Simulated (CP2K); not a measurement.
**BSiH4O2F (SMILES OB(F)O[SiH3]): PBE0/TZV2P-MOLOPT-PBE0-GTH (core potential)**

What is the energy change on altering one bond length of BSiH4O2F at PBE0/TZV2P-MOLOPT-PBE0-GTH (core potential)? 

The results are computed with CP2K 2026.2.

### 1 The system as given

BSiH4O2F has 9 atoms, charge 0, and is taken as a singlet. As SMILES, `OB(F)O[SiH3]`. The shape is that of a PBE0-D4/def2-TZVP optimisation. This is one conformer, not always the lowest.

Bond lengths: O1–B2 1.359 Å, B2–F3 1.334 Å, B2–O4 1.348 Å, O4–Si5 1.655 Å, O1–H6 0.960 Å, Si5–H7 1.480 Å, Si5–H8 1.484 Å, Si5–H9 1.484 Å. Some angles: O1–B2–F3 120.0°, O1–B2–O4 121.1°, F3–B2–O4 118.9°, B2–O4–Si5 131.9°, B2–O1–H6 113.4°, O4–Si5–H7 106.4°, O4–Si5–H8 110.2°, O4–Si5–H9 110.2°, H7–Si5–H8 110.1°, H7–Si5–H9 110.1°.

### 2 A single-point energy at PBE0/TZV2P-MOLOPT-PBE0-GTH (core potential)

The input, molecule.inp:

```
&GLOBAL
 PROJECT molecule
 RUN_TYPE ENERGY
 PRINT_LEVEL MEDIUM
&END GLOBAL

&FORCE_EVAL
 METHOD QS
 &DFT
  BASIS_SET_FILE_NAME BASIS_MOLOPT_UZH
  BASIS_SET_FILE_NAME BASIS_ADMM_UZH
  POTENTIAL_FILE_NAME POTENTIAL_UZH
  CHARGE 0
  MULTIPLICITY 1
  &QS
   METHOD GPW
   EPS_DEFAULT 1.0E-10
  &END QS
  &MGRID
   CUTOFF 400
   REL_CUTOFF 50
   NGRIDS 4
  &END MGRID
  &POISSON
   PERIODIC NONE
   POISSON_SOLVER MULTIPOLE
  &END POISSON
  &SCF
   SCF_GUESS ATOMIC
   EPS_SCF 1.0E-06
   MAX_SCF 80
   ADDED_MOS 5
   &DIAGONALIZATION
    ALGORITHM STANDARD
   &END DIAGONALIZATION
   &MIXING
    METHOD DIRECT_P_MIXING
    ALPHA 0.4
   &END MIXING
  &END SCF
  &XC
   &XC_FUNCTIONAL
    &PBE
     SCALE_X 0.75
     SCALE_C 1.0
    &END PBE
   &END XC_FUNCTIONAL
   &HF
    FRACTION 0.25
    &SCREENING
     EPS_SCHWARZ 1.0E-09
     SCREEN_ON_INITIAL_P F
    &END SCREENING
    &INTERACTION_POTENTIAL
     POTENTIAL_TYPE COULOMB
    &END INTERACTION_POTENTIAL
    &MEMORY
     MAX_MEMORY 1050
    &END MEMORY
   &END HF
  &END XC
  &AUXILIARY_DENSITY_MATRIX_METHOD
   ADMM_TYPE ADMMS
   EXCH_CORRECTION_FUNC PBEX
  &END AUXILIARY_DENSITY_MATRIX_METHOD
  &PRINT
   &MOMENTS
    PERIODIC F
    REFERENCE COM
    MAX_MOMENT 1
   &END MOMENTS
   &MO ON
    ENERGIES T
    OCCUPATION_NUMBERS T
    NDIGITS 6
    &EACH
     QS_SCF 0
    &END EACH
    ADD_LAST NUMERIC
   &END MO
   &HIRSHFELD OFF
   &END HIRSHFELD
  &END PRINT
 &END DFT
 &SUBSYS
  &CELL
   ABC [angstrom] 11.7 11.5 9.3
   PERIODIC NONE
  &END CELL
  &COORD
   O     -1.614100     0.556700     0.394000
   B     -0.395400     1.157100     0.352700
   F     -0.277300     2.450800     0.657900
   O      0.708900     0.466900     0.006200
   Si     0.934200    -1.114900    -0.425000
   H     -2.322500     1.149900     0.654100
   H      2.381900    -1.273900    -0.690900
   H      0.154500    -1.427600    -1.647800
   H      0.518200    -2.011000     0.681800
  &END COORD
  &TOPOLOGY
   &CENTER_COORDINATES
   &END CENTER_COORDINATES
  &END TOPOLOGY
  &KIND O
   BASIS_SET ORB TZV2P-MOLOPT-PBE0-GTH-q6
   BASIS_SET AUX_FIT admm-tzp-q6
   POTENTIAL GTH-PBE0-q6
  &END KIND
  &KIND B
   BASIS_SET ORB TZV2P-MOLOPT-PBE0-GTH-q3
   BASIS_SET AUX_FIT admm-tzp-q3
   POTENTIAL GTH-PBE0-q3
  &END KIND
  &KIND F
   BASIS_SET ORB TZV2P-MOLOPT-PBE0-GTH-q7
   BASIS_SET AUX_FIT admm-tzp-q7
   POTENTIAL GTH-PBE0-q7
  &END KIND
  &KIND Si
   BASIS_SET ORB TZV2P-MOLOPT-PBE0-GTH-q4
   BASIS_SET AUX_FIT admm-tzp-q4
   POTENTIAL GTH-PBE0-q4
  &END KIND
  &KIND H
   BASIS_SET ORB TZV2P-MOLOPT-PBE0-GTH-q1
   BASIS_SET AUX_FIT admm-tzp-q1
   POTENTIAL GTH-PBE0-q1
  &END KIND
 &END SUBSYS
&END FORCE_EVAL
```

Run with:

```sh
$ OMP_NUM_THREADS=1 cp2k.psmp -i molecule.inp > molecule.out 2>&1
```

The program printed:

```text
CP2K| version string:                                       CP2K version 2026.2
[...]
 GLOBAL| Method name                                                        CP2K
[...]
 GLOBAL| Run type                                                         ENERGY
[...]
 DFT| Spin restricted Kohn-Sham (RKS) calculation                            RKS
 DFT| Multiplicity                                                             1
[...]
 DFT| Charge                                                                   0
[...]
 FUNCTIONAL| PBE:
 QS| Method:                                                                 GPW
[...]
 QS| Density cutoff [a.u.]:                                                200.0
[...]
 QS| Relative density cutoff [a.u.]:                                        25.0
[...]
                             - Atoms:                                          9
[...]
                             - Spherical basis functions:                    201
[...]
 Number of electrons:                                                         30
[...]
     1 P_Mix/Diag. 0.40E+00    6.7     1.72322821       -61.9037153291 -6.19E+01
[...]
    15 DIIS/Diag.  0.13E-05    3.7     0.00000062       -65.5323184458 -1.71E-10
  *** SCF run converged in    15 steps ***
[...]
  Overlap energy of the core charge distribution:               0.00000109983528
  Self energy of the core charge distribution:               -169.99955573581951
  Core Hamiltonian energy:                                     48.31726619604058
  Hartree energy:                                              71.59824003079500
  Exchange-correlation energy:                                -11.86818378143947
  Hartree-Fock Exchange energy:                                -3.58008625517905
  Total energy:                                               -65.53231844576717
[...]
                     Mulliken Population Analysis
 #  Atom  Element  Kind  Atomic population                           Net charge
       1     O        1          6.235308                             -0.235308
       2     B        2          2.489733                              0.510267
       3     F        3          7.347271                             -0.347271
       4     O        1          6.403898                             -0.403898
       5     Si       4          3.470746                              0.529254
       6     H        5          0.857644                              0.142356
       7     H        5          1.062951                             -0.062951
       8     H        5          1.066060                             -0.066060
       9     H        5          1.066390                             -0.066390
 # Total charge                             30.000000                 -0.000000
[...]
  Dipole moment [Debye]
    X= -0.1174849E+01 Y= -0.5340597E+00 Z=  0.4718779E-01  Total=      1.2914009
 ENERGY| Total FORCE_EVAL ( QS ) energy [hartree]            -65.532318445767174
[...]
```

Wall time 64 s (1 thread of Arm Neoverse V1, shared host); peak memory 1.2 GiB.

### 3 The distorted shape, same level

The input, run.inp:

```
&GLOBAL
 PROJECT_NAME run
 RUN_TYPE ENERGY
 PRINT_LEVEL MEDIUM
&END GLOBAL

&FORCE_EVAL
 METHOD QS
 &DFT
  BASIS_SET_FILE_NAME BASIS_MOLOPT_UZH
  BASIS_SET_FILE_NAME BASIS_ADMM_UZH
  POTENTIAL_FILE_NAME POTENTIAL_UZH
  # Quickstep
  &QS
   METHOD GPW
   EPS_DEFAULT 1.0E-10
  &END QS
  # plane-wave cutoff in Ry
  &MGRID
   CUTOFF 400
   REL_CUTOFF 50
   NGRIDS 4
  &END MGRID
  &POISSON
   PERIODIC NONE
   POISSON_SOLVER MULTIPOLE
  &END POISSON
  &SCF
   SCF_GUESS ATOMIC
   EPS_SCF 1.0E-06
   MAX_SCF 150
   ADDED_MOS 5
   &DIAGONALIZATION
    ALGORITHM STANDARD
   &END DIAGONALIZATION
   &MIXING
    METHOD DIRECT_P_MIXING
    ALPHA 0.4
   &END MIXING
  &END SCF
  &XC
   &XC_FUNCTIONAL
    &PBE
     SCALE_X 0.75
     SCALE_C 1.0
    &END PBE
   &END XC_FUNCTIONAL
   &HF
    FRACTION 0.25
    &SCREENING
     EPS_SCHWARZ 1.0E-09
    &END SCREENING
    &MEMORY
     MAX_MEMORY 1050
    &END MEMORY
   &END HF
  &END XC
  &AUXILIARY_DENSITY_MATRIX_METHOD
   ADMM_TYPE ADMMS
   EXCH_CORRECTION_FUNC PBEX
  &END AUXILIARY_DENSITY_MATRIX_METHOD
  # extra output
  &PRINT
   &MOMENTS
    PERIODIC F
    REFERENCE COM
    MAX_MOMENT 1
   &END MOMENTS
   &MO ON
    ENERGIES T
    OCCUPATION_NUMBERS T
    NDIGITS 6
    &EACH
     QS_SCF 0
    &END EACH
    ADD_LAST NUMERIC
   &END MO
   &HIRSHFELD OFF
   &END HIRSHFELD
  &END PRINT
 &END DFT
 &SUBSYS
  &CELL
   ABC 11.7 11.5 9.9
   PERIODIC NONE
  &END CELL
  &COORD
   O      4.206200     6.086800     6.132683
   B      5.424900     6.687200     6.091383
   F      5.543000     7.980900     6.396583
   O      6.529200     5.997000     5.744883
   Si     6.754500     4.415200     5.313683
   H      3.497800     6.680000     6.392783
   H      8.202200     4.256200     5.047783
   H      5.584972     3.946159     3.479517
   H      6.338500     3.519100     6.420483
  &END COORD
  &KIND O
   BASIS_SET ORB TZV2P-MOLOPT-PBE0-GTH-q6
   BASIS_SET AUX_FIT admm-tzp-q6
   POTENTIAL GTH-PBE0-q6
  &END KIND
  &KIND B
   BASIS_SET ORB TZV2P-MOLOPT-PBE0-GTH-q3
   BASIS_SET AUX_FIT admm-tzp-q3
   POTENTIAL GTH-PBE0-q3
  &END KIND
  &KIND F
   BASIS_SET ORB TZV2P-MOLOPT-PBE0-GTH-q7
   BASIS_SET AUX_FIT admm-tzp-q7
   POTENTIAL GTH-PBE0-q7
  &END KIND
  &KIND Si
   BASIS_SET ORB TZV2P-MOLOPT-PBE0-GTH-q4
   BASIS_SET AUX_FIT admm-tzp-q4
   POTENTIAL GTH-PBE0-q4
  &END KIND
  &KIND H
   BASIS_SET ORB TZV2P-MOLOPT-PBE0-GTH-q1
   BASIS_SET AUX_FIT admm-tzp-q1
   POTENTIAL GTH-PBE0-q1
  &END KIND
 &END SUBSYS
&END FORCE_EVAL
```

Run with:

```sh
$ OMP_NUM_THREADS=1 cp2k.psmp -i run.inp > run.out 2>&1
```

The program printed (excerpt; [...] marks lines left out):

```text
CP2K| version string:                                       CP2K version 2026.2
[...]
 GLOBAL| Method name                                                        CP2K
[...]
 GLOBAL| Run type                                                         ENERGY
[...]
 DFT| Spin restricted Kohn-Sham (RKS) calculation                            RKS
 DFT| Multiplicity                                                             1
[...]
 DFT| Charge                                                                   0
[...]
 FUNCTIONAL| PBE:
 QS| Method:                                                                 GPW
[...]
 QS| Density cutoff [a.u.]:                                                200.0
[...]
 QS| Relative density cutoff [a.u.]:                                        25.0
[...]
                             - Atoms:                                          9
[...]
                             - Spherical basis functions:                    201
[...]
 Number of electrons:                                                         30
[...]
     1 P_Mix/Diag. 0.40E+00    6.7     1.86885540       -61.7580952783 -6.18E+01
[...]
    17 DIIS/Diag.  0.50E-06    3.7     0.00000032       -65.4579683139 -6.96E-12
  *** SCF run converged in    17 steps ***
[...]
  Overlap energy of the core charge distribution:               0.00000108578472
  Self energy of the core charge distribution:               -169.99955573581951
  Core Hamiltonian energy:                                     48.05656020802414
  Hartree energy:                                              71.80898468709235
  Exchange-correlation energy:                                -11.77937643628291
  Hartree-Fock Exchange energy:                                -3.54458212272705
  Total energy:                                               -65.45796831392826
[...]
                     Mulliken Population Analysis
 #  Atom  Element  Kind  Atomic population                           Net charge
       1     O        1          6.227720                             -0.227720
       2     B        2          2.489824                              0.510176
       3     F        3          7.343400                             -0.343400
[...]
  Dipole moment [Debye]
    X= -0.6223995E+00 Y= -0.1508817E+00 Z=  0.1123832E+01  Total=      1.2935012
 ENERGY| Total FORCE_EVAL ( QS ) energy [hartree]            -65.457968313928262
[...]
```

Wall time 71 s (1 thread of Arm Neoverse V1, shared host); peak memory 1.2 GiB.

### 4 What came out

At PBE0/TZV2P-MOLOPT-PBE0-GTH (core potential):

| quantity | value |
| --- | --- |
| first shape: total energy | -65.53232 Eh |
| first shape: dipole moment | 1.29 D |
| first shape: HOMO energy | -9.24 eV |
| first shape: LUMO energy | 0.09 eV |
| first shape: HOMO–LUMO gap | 9.33 eV |
| distorted shape: total energy | -65.45797 Eh |
| distorted shape: dipole moment | 1.29 D |
| distorted shape: HOMO energy | -7.83 eV |
| distorted shape: LUMO energy | -1.07 eV |
| distorted shape: HOMO–LUMO gap | 6.76 eV |
| energy change with the Si5–H8 bond stretched from 1.484 to 2.225 Å | 2.023 eV |

What this shows: With the Si5–H8 bond stretched from 1.484 to 2.225 Å the energy rises by 2.02 eV (47 kcal/mol).
